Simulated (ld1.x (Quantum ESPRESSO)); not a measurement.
# Pseudopotential generation for neodymium: PAW, PBE

Task: generate the file, and judge it by its errors in other configurations, its logarithmic derivatives, its ghosts and its cutoff.

Method: ld1.x (Quantum ESPRESSO) 7.5, PBE, scalar-relativistic.

## 1. Settings

The settings as typed:

```json
{
 "element": "neodymium (Nd, Z = 60)",
 "type": "PAW",
 "frozen core": "[Kr] 4d10",
 "valence charge": "14",
 "reference configuration": "4f4 5s2 5p6 5d0 6s2 6p0",
 "partial waves": "5s (bound): rcut 1.90, rcutus 2.40 bohr; 6s (bound): rcut 1.90, rcutus 2.40 bohr; 5p (bound): rcut 2.65, rcutus 3.25 bohr; 6p (bound, empty): rcut 2.65, rcutus 3.25 bohr; 5d (bound, empty): rcut 2.30, rcutus 2.65 bohr; 5d channel at 0.7 Ry: rcut 2.30, rcutus 2.65 bohr; 4f (bound): rcut 1.15, rcutus 1.40 bohr; 4f channel at 2.2 Ry: rcut 1.15, rcutus 1.40 bohr",
 "local potential": "all-electron potential smoothed inside 3.25 bohr (lloc = -1)",
 "core correction": "Bessel-smoothed model core, default radius (core density twice the valence density)",
 "augmentation charge": "PSQ, inside the norm-conserving radii"
}
```

## 2. Generation

File Nd.in:

```
 &input
   title='Nd', zed=60., rel=1, dft='PBE', iswitch=3,
   config='[Xe] 4f4 5d0 6s2 6p0',
   nld=4, rlderiv=3.55, eminld=-5.0, emaxld=5.0, deld=0.02
 /
 &inputp
   pseudotype=3, lpaw=.true., tm=.true., lloc=-1, rcloc=3.25,
   nlcc=.true., new_core_ps=.true.,
   which_augfun='PSQ', rmatch_augfun_nc=.true.,
   file_pseudopw='Nd.UPF', file_wfcaegen='ae.wfc', file_wfcncgen='nc.wfc', file_beta='beta', file_chi='chi', file_wfcusgen='us.wfc'
 /
8
5S  1  0   2.00   0.00  1.90  2.40  0.0
6S  2  0   2.00   0.00  1.90  2.40  0.0
5P  2  1   6.00   0.00  2.65  3.25  0.0
6P  3  1   0.00   0.00  2.65  3.25  0.0
5D  3  2   0.00   0.00  2.30  2.65  0.0
5D  3  2   0.00   0.70  2.30  2.65  0.0
4F  4  3   4.00   0.00  1.15  1.40  0.0
4F  4  3   0.00   2.20  1.15  1.40  0.0
 &test
   configts(1)='4f4 5s2 5p6 5d0 6s2 6p0'
 /
```

On the command line:

```sh
$ ld1.x < Nd.in > Nd.out
```

The output, Nd.out (without the banner and most projector matrices):

```text
     Program LD1 v.7.5
     --------------------------- All-electron run ----------------------------

     Nd
     scalar relativistic calculation

     atomic number is 60.00
     dft =PBE   lsd =0 sic =0 latt =0  beta=0.20 tr2=1.0E-14
     Exchange-correlation= PBE
                           (   1   4   3   4   0   0   0)
     mesh =1257 r(mesh) = 100.04854 a.u. xmin = -7.00 dx = 0.01250
     1 Ry =  13.60569312 eV, c = 137.03599908

     n l     nl                  e(Ry)          e(Ha)          e(eV)
     1 0     1S 1( 2.00)     -3190.1189     -1595.0594    -43403.7785
     2 0     2S 1( 2.00)      -515.9784      -257.9892     -7020.2431
     2 1     2P 1( 6.00)      -461.2298      -230.6149     -6275.3515
     3 0     3S 1( 2.00)      -111.9436       -55.9718     -1523.0700
     3 1     3P 1( 6.00)       -94.6801       -47.3401     -1288.1884
     4 0     4S 1( 2.00)       -22.2614       -11.1307      -302.8824
     4 1     4P 1( 6.00)       -16.6084        -8.3042      -225.9694
     3 2     3D 1(10.00)       -70.7413       -35.3706      -962.4844
     5 0     5S 1( 2.00)        -2.9740        -1.4870       -40.4628
     5 1     5P 1( 6.00)        -1.6235        -0.8117       -22.0885
     4 2     4D 1(10.00)        -8.5754        -4.2877      -116.6739
     4 3     4F 1( 4.00)        -0.1287        -0.0644        -1.7511
     5 2     5D 1( 0.00)        -0.1409        -0.0705        -1.9173
     6 0     6S 1( 2.00)        -0.2574        -0.1287        -3.5017
     6 1     6P 1( 0.00)        -0.0905        -0.0453        -1.2318

     final scf error:  2.1E-15 reached in  33 iterations

     Etot =  -19247.976098 Ry,   -9623.988049 Ha, -261882.056035 eV

     Ekin =   20487.125564 Ry,   10243.562782 Ha,  278741.543394 eV
     Encl =  -46749.361189 Ry,  -23374.680594 Ha, -636057.462031 eV
     Eh   =    7458.516287 Ry,    3729.258143 Ha,  101478.283748 eV
     Exc  =    -444.256760 Ry,    -222.128380 Ha,   -6044.421145 eV

     normalization and overlap integrals

     s(1S/1S) =  1.000000  <r> =   0.0236  <r2> =    0.0008  r(max) =   0.0151
     s(2S/2S) =  1.000000  <r> =   0.1010  <r2> =    0.0120  r(max) =   0.0857
     s(2P/2P) =  1.000000  <r> =   0.0888  <r2> =    0.0096  r(max) =   0.0693
     s(3S/3S) =  1.000000  <r> =   0.2663  <r2> =    0.0810  r(max) =   0.2449
     s(3P/3P) =  1.000000  <r> =   0.2645  <r2> =    0.0811  r(max) =   0.2389
     s(4S/4S) =  1.000000  <r> =   0.6073  <r2> =    0.4161  r(max) =   0.5659
     s(4P/4P) =  1.000000  <r> =   0.6431  <r2> =    0.4703  r(max) =   0.5875
     s(3D/3D) =  1.000000  <r> =   0.2417  <r2> =    0.0688  r(max) =   0.1956
     s(5S/5S) =  1.000000  <r> =   1.4729  <r2> =    2.4409  r(max) =   1.3240
     s(5P/5P) =  1.000000  <r> =   1.7289  <r2> =    3.3995  r(max) =   1.5003
     s(4D/4D) =  1.000000  <r> =   0.7070  <r2> =    0.5802  r(max) =   0.6176
     s(4F/4F) =  1.000001  <r> =   1.1296  <r2> =    1.8440  r(max) =   0.6657
     s(5D/5D) =  1.000000  <r> =   3.3226  <r2> =   13.7749  r(max) =   2.2382
     s(6S/6S) =  1.000000  <r> =   4.4360  <r2> =   22.3352  r(max) =   3.7835
     s(6P/6P) =  1.000000  <r> =   6.1391  <r2> =   43.2793  r(max) =   5.0438

     ------------------------ End of All-electron run ------------------------

     --------------------- Generating PAW atomic setup --------------------

      Generating local potential from pseudized AE potential:
      Matching radius rcloc =   3.2500

      Local pseudo, rcloc= 3.257 Estimated cut-off energy=     2.29 Ry

      Computing core charge for nlcc:

       r > 0.99 : true rho core
      Core charge pseudized with two Bessel functions
      Integrated core pseudo-charge :  23.52
      Wfc-us  5S rcutus= 2.412  Estimated cut-off energy=     9.54 Ry
      Wfc-us  6S rcutus= 2.412  Estimated cut-off energy=    19.23 Ry
      Wfc-us  5P rcutus= 3.257  Estimated cut-off energy=     8.29 Ry
      Wfc-us  6P rcutus= 3.257  Estimated cut-off energy=    15.55 Ry
      Wfc-us  5D rcutus= 2.666  Estimated cut-off energy=    15.82 Ry
      Wfc-us  5D rcutus= 2.666  Estimated cut-off energy=    19.14 Ry
      Wfc-us  4F rcutus= 1.392  Estimated cut-off energy=    81.20 Ry
      Wfc-us  4F rcutus= 1.392  Estimated cut-off energy=   131.51 Ry

     Required augmentation: PSQ   radius:    3.250000

     Q pseudized with Bessel functions
     Expected ecutrho=     439.6683 due to l1=  3   l2=  3

     Estimated PAW energy = -536.963303 Ryd

     The PAW screened D coefficients
     0.44877     0.59629     0.00000     0.00000     0.00000     0.00000
     0.00000     0.00000
     0.59629     0.18170     0.00000     0.00000     0.00000     0.00000
     0.00000     0.00000
     0.00000     0.00000    -1.16872     0.10844     0.00000     0.00000
     0.00000     0.00000
     0.00000     0.00000     0.10844    -0.18275     0.00000     0.00000
     0.00000     0.00000
     0.00000     0.00000     0.00000     0.00000    -0.19731    -0.17952
     0.00000     0.00000
     0.00000     0.00000     0.00000     0.00000    -0.17952    -0.15863
     0.00000     0.00000
     0.00000     0.00000     0.00000     0.00000     0.00000     0.00000
    -4.81270    -3.14165
     0.00000     0.00000     0.00000     0.00000     0.00000     0.00000
    -3.14165    -4.28988

     The PAW descreened D coefficients (US)
    -1.65142    -0.62273     0.00000     0.00000     0.00000     0.00000
     0.00000     0.00000
    -0.62273    -0.60175     0.00000     0.00000     0.00000     0.00000
     0.00000     0.00000
     0.00000     0.00000     0.66261    -0.36146     0.00000     0.00000
     0.00000     0.00000
     0.00000     0.00000    -0.36146    -1.59843     0.00000     0.00000
     0.00000     0.00000
     0.00000     0.00000     0.00000     0.00000    -0.12955    -0.10950
     0.00000     0.00000
     0.00000     0.00000     0.00000     0.00000    -0.10950    -0.08260
     0.00000     0.00000
     0.00000     0.00000     0.00000     0.00000     0.00000     0.00000
    -2.80306    -2.03459
     0.00000     0.00000     0.00000     0.00000     0.00000     0.00000
    -2.03459    -3.74743

     ------------------- End of pseudopotential generation -------------------

     [... the all-electron block is printed once more ...]


     Computing logarithmic derivative in   3.53221
     Computing logarithmic derivative in   3.53221
     Computing the partial wave expansion
     R is outside the sphere for l=    0 j= 0.00
     R is outside the sphere for l=    0 j= 0.00
     R is outside the sphere for l=    1 j= 0.00
     R is outside the sphere for l=    1 j= 0.00
     R is outside the sphere for l=    2 j= 0.00
     R is outside the sphere for l=    2 j= 0.00
     R is outside the sphere for l=    3 j= 0.00
     R is outside the sphere for l=    3 j= 0.00

     ---------------------- Testing the pseudopotential ----------------------

     Nd
     scalar relativistic calculation

     atomic number is 60.00   valence charge is 14.00
     dft = SLA  PW   PBX  PBC   lsd =0 sic =0 latt =0  beta=0.20 tr2=1.0E-14
     mesh =1257 r(mesh) = 100.04854 xmin = -7.00 dx = 0.01250

     n l     nl             e AE (Ry)        e PS (Ry)    De AE-PS (Ry)
     4 3     4F   1( 4.00)       -0.12871       -0.12879        0.00009
     1 0     5S   1( 2.00)       -2.97396       -2.97404        0.00008
     2 1     5P   1( 6.00)       -1.62347       -1.62354        0.00007
     3 2     5D   1( 0.00)       -0.14092       -0.14096        0.00004
     2 0     6S   1( 2.00)       -0.25737       -0.25740        0.00003
     3 1     6P   1( 0.00)       -0.09054       -0.09057        0.00003

     eps = 1.7E-15  iter =  8

     Etot =  -19247.976098 Ry,   -9623.988049 Ha, -261882.056035 eV
     Etotps =  -536.963310 Ry,    -268.481655 Ha,   -7305.758013 eV

     Ekin =     221.081872 Ry,     110.540936 Ha,    3007.972099 eV
     Encl =    -415.052173 Ry,    -207.526086 Ha,   -5647.072494 eV
     Ehrt =     101.263630 Ry,      50.631815 Ha,    1377.761869 eV
     Ecxc =    -444.256638 Ry,    -222.128319 Ha,   -6044.419487 eV
     (Ecc =     -73.658270 Ry,     -36.829135 Ha,   -1002.171812 eV)

     ---------------------- End of pseudopotential test ----------------------
```

It took 4.4 s on 1 thread of AMD EPYC 7R43, shared host. (Generation and the later configuration tests together.)

All-electron and pseudo partial waves u(r) = r·R(r), from the program's wave files:

| r (bohr) | 4f AE | 4f PS |
| --- | --- | --- |
| 0.163 | 0.1708 | 0.0032 |
| 0.325 | 0.5971 | 0.0445 |
| 0.488 | 0.8737 | 0.1774 |
| 0.650 | 0.9527 | 0.3966 |
| 0.813 | 0.9186 | 0.6196 |
| 0.975 | 0.8394 | 0.7426 |
| 1.138 | 0.7486 | 0.7375 |
| 1.300 | 0.6613 | 0.6616 |
| 1.463 | 0.5810 | 0.5810 |
| 1.625 | 0.5099 | 0.5099 |
| 1.788 | 0.4470 | 0.4470 |
| 1.950 | 0.3927 | 0.3927 |
| 2.113 | 0.3453 | 0.3453 |
| 2.275 | 0.3047 | 0.3047 |
| 2.438 | 0.2696 | 0.2696 |
| 2.600 | 0.2394 | 0.2394 |
| 2.763 | 0.2133 | 0.2133 |
| 2.925 | 0.1909 | 0.1909 |
| 3.088 | 0.1713 | 0.1713 |
| 3.250 | 0.1545 | 0.1545 |
| 3.413 | 0.1397 | 0.1397 |
| 3.575 | 0.1268 | 0.1268 |
| 3.738 | 0.1154 | 0.1154 |
| 3.900 | 0.1054 | 0.1054 |
| 4.063 | 0.0964 | 0.0964 |
| 4.225 | 0.0884 | 0.0884 |

## 3. Configuration tests

File Nd.test.in:

```
 &input
   title='Nd', zed=60., rel=1, dft='PBE', iswitch=2,
   config='[Xe] 4f4 5d0 6s2 6p0'
 /
 &test
   file_pseudo='Nd.UPF', nconf=8,
   configts(1)='4f4 5s2 5p6 5d0 6s2 6p0',
   configts(2)='4f4 5s2 5p6 5d0 6s1 6p0',
   configts(3)='4f4 5s2 5p6 5d0 6s0 6p0',
   configts(4)='4f3 5s2 5p6 5d0 6s0 6p0',
   configts(5)='4f5 5s2 5p6 5d0 6s0 6p0',
   configts(6)='4f4 5s2 5p6 5d0 6s1 6p1',
   configts(7)='4f4 5s2 5p5 5d0 6s2 6p0',
   configts(8)='4f4 5s2 5p6 5d0 6s0 6p1'
 /
```

On the command line:

```sh
$ ld1.x < Nd.test.in > Nd.test.out
```

Nd.test.out, the pseudopotential blocks, each with the warnings that came before it:

```text
     ---------------------- Testing the pseudopotential ----------------------

     Nd
     scalar relativistic calculation

     atomic number is 60.00   valence charge is 14.00
     dft =SLA  PW   PBX  PBC   lsd =0 sic =0 latt =0  beta=0.20 tr2=1.0E-14
     mesh =1257 r(mesh) = 100.04854 xmin = -7.00 dx = 0.01250

     n l     nl             e AE (Ry)        e PS (Ry)    De AE-PS (Ry)
     4 3     4F   1( 4.00)       -0.12871       -0.12879        0.00009
     1 0     5S   1( 2.00)       -2.97396       -2.97404        0.00008
     2 1     5P   1( 6.00)       -1.62347       -1.62354        0.00007
     3 2     5D   1( 0.00)       -0.14092       -0.14096        0.00004
     2 0     6S   1( 2.00)       -0.25737       -0.25740        0.00003
     3 1     6P   1( 0.00)       -0.09054       -0.09057        0.00003

     eps = 2.0E-15  iter =  8

     Etot =  -19247.976098 Ry,   -9623.988049 Ha, -261882.056035 eV
     Etotps =  -536.963310 Ry,    -268.481655 Ha,   -7305.758015 eV

     Ekin =     221.081871 Ry,     110.540936 Ha,    3007.972098 eV
     Encl =    -415.052173 Ry,    -207.526087 Ha,   -5647.072496 eV
     Ehrt =     101.263630 Ry,      50.631815 Ha,    1377.761870 eV
     Ecxc =    -444.256638 Ry,    -222.128319 Ha,   -6044.419487 eV
     (Ecc =     -73.658270 Ry,     -36.829135 Ha,   -1002.171812 eV)

     ---------------------- End of pseudopotential test ----------------------

     ---------------------- Testing the pseudopotential ----------------------

     Nd
     [...]
     n l     nl             e AE (Ry)        e PS (Ry)    De AE-PS (Ry)
     4 3     4F   1( 4.00)       -0.56207       -0.56106       -0.00101
     1 0     5S   1( 2.00)       -3.41257       -3.41225       -0.00032
     2 1     5P   1( 6.00)       -2.06109       -2.06092       -0.00017
     3 2     5D   1( 0.00)       -0.53759       -0.53751       -0.00008
     2 0     6S   1( 1.00)       -0.60255       -0.60254       -0.00002
     3 1     6P   1( 0.00)       -0.38499       -0.38511        0.00012

     eps = 4.3E-15  iter = 10

     Etot =  -19247.549946 Ry,   -9623.774973 Ha, -261876.257938 eV
     Etotps =  -536.536978 Ry,    -268.268489 Ha,   -7299.957474 eV
     dEtot_ae =       0.426152 Ry
     dEtot_ps =       0.426332 Ry,   Delta E=      -0.000180 Ry

     [...]
     ---------------------- End of pseudopotential test ----------------------

     ---------------------- Testing the pseudopotential ----------------------

     Nd
     [...]
     n l     nl             e AE (Ry)        e PS (Ry)    De AE-PS (Ry)
     4 3     4F   1( 4.00)       -1.07123       -1.06919       -0.00203
     1 0     5S   1( 2.00)       -3.92700       -3.92605       -0.00096
     2 1     5P   1( 6.00)       -2.57111       -2.57066       -0.00045
     3 2     5D   1( 0.00)       -0.99726       -0.99683       -0.00043
     2 0     6S   1( 0.00)       -0.98448       -0.98432       -0.00016
     3 1     6P   1( 0.00)       -0.70745       -0.70873        0.00128

     eps = 9.8E-15  iter = 15

     Etot =  -19246.757139 Ry,   -9623.378569 Ha, -261865.471244 eV
     Etotps =  -535.743995 Ry,    -267.871998 Ha,   -7289.168389 eV
     dEtot_ae =       1.218960 Ry
     dEtot_ps =       1.219315 Ry,   Delta E=      -0.000355 Ry

     [...]
     ---------------------- End of pseudopotential test ----------------------

     BEWARE! Errors in PS-KS equations
     Warning: n=1, l=0 expected 0 nodes, found 1
     Warning: n=2, l=0 expected 1 nodes, found 3
     Warning: n=2, l=1 expected 0 nodes, found 1
     ---------------------- Testing the pseudopotential ----------------------

     Nd
     [...]
     n l     nl             e AE (Ry)        e PS (Ry)    De AE-PS (Ry)
     4 3     4F   1( 3.00)       -2.26253       -2.55378        0.29125  !
     1 0     5S   1( 2.00)       -4.95712       -6.42334        1.46622  !
     2 1     5P   1( 6.00)       -3.53154       -3.53154        0.00000
     3 2     5D   1( 0.00)       -1.77290       -1.77290        0.00000
     2 0     6S   1( 0.00)       -1.56798       -1.56798        0.00000
     3 1     6P   1( 0.00)       -1.21126       -1.21126        0.00000

     eps = 1.7E-22  iter =  6

     Etot =  -19245.107187 Ry,   -9622.553593 Ha, -261843.022501 eV
     Etotps =  -463.320622 Ry,    -231.660311 Ha,   -6303.798199 eV
     dEtot_ae =       2.868912 Ry
     dEtot_ps =      73.642688 Ry,   Delta E=     -70.773776 Ry

     [...]
     ---------------------- End of pseudopotential test ----------------------
```

5 tests gave no usable energy difference (4f3 5s2 5p6 5d0 6s0 6p0; 4f5 5s2 5p6 5d0 6s0 6p0; 4f4 5s2 5p6 5d0 6s1 6p1; 4f4 5s2 5p5 5d0 6s2 6p0; others); the test run stopped with "negative rho".

Excitation and ionisation energies from 4f4 5s2 5p6 5d0 6s2 6p0, with the error of the potential.

| valence configuration | charge | ΔE all-electron (eV) | error AE − PS (meV) |
| --- | --- | --- | --- |
| 4f4 5s2 5p6 5d0 6s1 6p0 | +1 | 5.798 | -2.4 |
| 4f4 5s2 5p6 5d0 6s0 6p0 | +2 | 16.585 | -4.8 |

## 4. Logarithmic derivatives

Taken from the files of the generation run. The phase is arctan(r·u′/u) with u = r·R, unwrapped, with energies in Ry. A pole is an energy at which the radial function vanishes at the test radius. The pseudo phase is shifted by a multiple of π to meet the all-electron one at the reference energy. Levels narrower than the energy grid can be missing from the poles. The last column is the largest difference on the grid between −1 and +1 Ry.

| channel | radius (bohr) | reference (Ry) | poles AE | poles PS | window around the reference with phases within 0.05 rad (Ry) | largest difference near zero (rad) |
| --- | --- | --- | --- | --- | --- | --- |
| s | 3.53 | -0.26 | -2.96, 1.34 | -2.96, 1.31, 4.71 | below 2.5 | 0.003 |
| p | 3.53 | -0.09 | -1.56, 2.27 | -1.56, 1.32 | below 0.3 | 0.211 |
| d | 3.53 | -0.14 | 0.31, 3.99 | 0.31, 4.02 | the whole range | 0.000 |
| f | 3.53 | -0.13 | -0.10, 2.42 | -0.10, 2.42 | below 3.9 | 0.007 |

Phases (rad) along the scan:

| E (Ry) | p AE | p PS | d AE | d PS |
| --- | --- | --- | --- | --- |
| -5.00 | 1.437 | 1.435 | 1.443 | 1.443 |
| -4.48 | 1.429 | 1.426 | 1.435 | 1.435 |
| -3.96 | 1.418 | 1.415 | 1.426 | 1.426 |
| -3.44 | 1.404 | 1.400 | 1.415 | 1.415 |
| -2.92 | 1.384 | 1.380 | 1.401 | 1.401 |
| -2.40 | 1.352 | 1.346 | 1.382 | 1.382 |
| -1.88 | 1.236 | 1.228 | 1.354 | 1.354 |
| -1.36 | -1.730 | -1.734 | 1.308 | 1.308 |
| -0.84 | -1.844 | -1.848 | 1.202 | 1.202 |
| -0.32 | -1.988 | -1.990 | 0.532 | 0.532 |
| 0.20 | -2.459 | -2.478 | -1.497 | -1.497 |
| 0.72 | -3.996 | -4.206 | -1.730 | -1.730 |
| 1.24 | -4.493 | -4.676 | -1.940 | -1.940 |
| 1.76 | -4.637 | -4.906 | -2.744 | -2.742 |
| 2.28 | -4.713 | -5.393 | -4.244 | -4.242 |
| 2.80 | -4.771 | -7.007 | -4.536 | -4.534 |
| 3.32 | -4.832 | -7.512 | -4.639 | -4.637 |
| 3.84 | -4.925 | -7.653 | -4.699 | -4.696 |
| 4.36 | -5.164 | -7.720 | -4.745 | -4.741 |
| 4.88 | -6.542 | -7.760 | -4.791 | -4.785 |

## 5. Plane-wave convergence, by spherical Bessel functions

A separate test, outside the generator: the pseudo-atom's Hamiltonian at the reference potential is diagonalised in spherical Bessel functions j_l(qr) that vanish at 20 bohr, with q² up to the cutoff.

All-electron valence levels (Ry): 5s -2.9740, 6s -0.2574, 5p -1.6235, 6p -0.0905, 5d -0.1409, 4f -0.1287. The lowest levels of each channel (Ry) by cutoff; the last column sums, over occupied levels, occupation times the distance from the level at 400 Ry. A positive value at high cutoff is not a bound level.

| cutoff (Ry) | s #1 | s #2 | p #1 | p #2 | d #1 | f #1 | Σ f·Δε (mRy) |
| --- | --- | --- | --- | --- | --- | --- | --- |
| 8 | -2.9710 | -0.2463 | -1.6232 | -0.0717 | -0.1256 | 0.0888 | 902.0 |
| 15 | -2.9737 | -0.2574 | -1.6235 | -0.0904 | -0.1413 | 0.0888 | 872.3 |
| 25 | -2.9740 | -0.2580 | -1.6236 | -0.0907 | -0.1415 | 0.0886 | 869.8 |
| 40 | -2.9740 | -0.2581 | -1.6236 | -0.0908 | -0.1415 | 0.0213 | 600.4 |
| 50 | -2.9740 | -0.2581 | -1.6236 | -0.0908 | -0.1415 | -0.0861 | 170.7 |
| 70 | -2.9740 | -0.2581 | -1.6236 | -0.0908 | -0.1415 | -0.1269 | 7.7 |
| 100 | -2.9740 | -0.2581 | -1.6236 | -0.0908 | -0.1415 | -0.1283 | 2.0 |
| 110 | -2.9740 | -0.2581 | -1.6236 | -0.0908 | -0.1415 | -0.1286 | 0.9 |
| 140 | -2.9740 | -0.2581 | -1.6236 | -0.0908 | -0.1415 | -0.1287 | 0.5 |
| 400 | -2.9740 | -0.2581 | -1.6236 | -0.0908 | -0.1415 | -0.1288 | 0.0 |

The sum stays within 10 mRy from 70 Ry and within 1 mRy from 110 Ry. The sum leaves out empty levels, which can need more. Ghost test: no level below the all-electron spectrum of its channel (s, p, d, f tested).

## 6. What came out

```
                                                quantity                                                     value
               cutoffs for 10 and 1 mRy, occupied levels                                          70 Ry and 110 Ry
                                            bound ghosts                                                none found
                            largest test error (AE − PS)  -4.8 meV, for 4f4 5s2 5p6 5d0 6s0 6p0 (5 tests unsolved)
largest phase difference near zero energy, channels read                                                 0.211 rad
         lowest eigenvalue of the overlap (Bessel basis)                                                 0.061 (p)
               density cutoff estimated by the generator                                                    440 Ry
```

What this shows: By total energies transferability is very good where solved: the largest error is 4.8 meV on 16.6 eV, for 4f4 5s2 5p6 5d0 6s0 6p0. The test run broke off, so later configurations gave nothing; the verdict rests on few tests. It counts as of middling hardness, with 70 Ry needed at the looser tolerance. The slowest occupied level is 4f: taken alone it needs 100 Ry to come within 1 mRy, against 15 Ry for 6s. It is free of bound ghosts as far as tested. Near zero energy the largest phase difference among the channels read is 0.21 rad, in the p channel. In the p channel the atom's pole at 2.27 Ry sits lower, at 1.32 Ry, in the pseudo curve.
